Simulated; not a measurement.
This script for a ladder of methods at one geometry of CH₆BISi, SMILES CB[SiH2]I with the Python package of the program (0.2.0) holds a mistake.

Script `methods.py`:
```python
'''CH6BISi at several levels of theory.'''

import dft as az

CUTOFF_EV = 'def2-SVP'

GEOMETRY = '''
C    -1.32660    0.61120   -0.21920
B    -0.48350   -0.48470    0.41630
Si    1.42000   -0.41410    0.23790
I     2.14830   -0.45920   -2.13460
H    -1.09980    1.63120    0.18920
H    -1.20860    0.69710   -1.32900
H    -2.41900    0.45070   -0.02350
H    -0.94790   -1.35460    0.99940
H     1.95530    0.84330    0.90310
H     2.04490   -1.57210    0.96340
'''

molecule = az.Crystal.molecule()
for line in GEOMETRY.strip().splitlines():
    symbol, *xyz = line.split()
    molecule = molecule.atom(symbol, [float(v) for v in xyz])

calc = molecule.calculation().basis(CUTOFF_EV)

methods = ['mp2', 'ccsd', 'ccsd_t']
reports = [calc.correlation(m).run(threads=1).report for m in methods]
print(f'Hartree-Fock reference {reports[0]["reference_energy_ev"] / 27.211386246:.6f} Ha')
best = reports[-1]['free_energy_ev'] - reports[-1]['reference_energy_ev']
for method, each in zip(methods, reports):
    gained = each['free_energy_ev'] - each['reference_energy_ev']
    print(f'{method:8s} total {each["free_energy_ev"] / 27.211386246:.6f} Ha  correlation {gained:9.4f} eV  ({100 * gained / best:.1f} % of the last)')
```

```console
$ python methods.py
Traceback (most recent call last):
  File "methods.py", line 25, in <module>
    calc = molecule.calculation().basis(CUTOFF_EV)
  ...
dft.errors.InputError: .basis: cutoff (an energy: a number in eV, or e.g. 30 * az.Ry) is a number, got 'def2-SVP'
$ echo $?
1
```
(Library frames cut from the traceback.)

Find the fault and give the corrected script.

The fault: the basis name must go under gaussian=. Mended:

`methods.py`
```python
'''CH6BISi at several levels of theory.'''

import dft as az

BASIS = 'def2-SVP'

GEOMETRY = '''
C    -1.32660    0.61120   -0.21920
B    -0.48350   -0.48470    0.41630
Si    1.42000   -0.41410    0.23790
I     2.14830   -0.45920   -2.13460
H    -1.09980    1.63120    0.18920
H    -1.20860    0.69710   -1.32900
H    -2.41900    0.45070   -0.02350
H    -0.94790   -1.35460    0.99940
H     1.95530    0.84330    0.90310
H     2.04490   -1.57210    0.96340
'''

molecule = az.Crystal.molecule()
for line in GEOMETRY.strip().splitlines():
    symbol, *xyz = line.split()
    molecule = molecule.atom(symbol, [float(v) for v in xyz])

calc = molecule.calculation().basis(gaussian=BASIS)

methods = ['mp2', 'ccsd', 'ccsd_t']
reports = [calc.correlation(m).run(threads=1).report for m in methods]
print(f'Hartree-Fock reference {reports[0]["reference_energy_ev"] / 27.211386246:.6f} Ha')
best = reports[-1]['free_energy_ev'] - reports[-1]['reference_energy_ev']
for method, each in zip(methods, reports):
    gained = each['free_energy_ev'] - each['reference_energy_ev']
    print(f'{method:8s} total {each["free_energy_ev"] / 27.211386246:.6f} Ha  correlation {gained:9.4f} eV  ({100 * gained / best:.1f} % of the last)')
```

With that change:

```console
$ python methods.py
Hartree-Fock reference -651.499669 Ha
mp2      total -651.943655 Ha  correlation  -12.0815 eV  (86.5 % of the last)
ccsd     total -651.999560 Ha  correlation  -13.6027 eV  (97.4 % of the last)
ccsd_t   total -652.013102 Ha  correlation  -13.9712 eV  (100.0 % of the last)
```

What to keep in mind:
- Total energies depend on the basis set; only differences at equal settings carry meaning.
- The geometry is a force-field or estimated start, not a minimum of this method, and the basis set is short of its limit. A lower total doesn't mark the better method: functionals have no common bound, and MP2 and coupled cluster aren't variational.
- def2 sets replace the cores of elements past krypton by effective core potentials.
- Inner cores stay frozen; a filled d shell under the valence of the heavier atoms is correlated with it.
- Finished in 33 s on 1 thread of Arm Neoverse V1 (shared host), peak memory 0.53 GiB.

(Lines on the test bed's own set-up are left out of the output.)
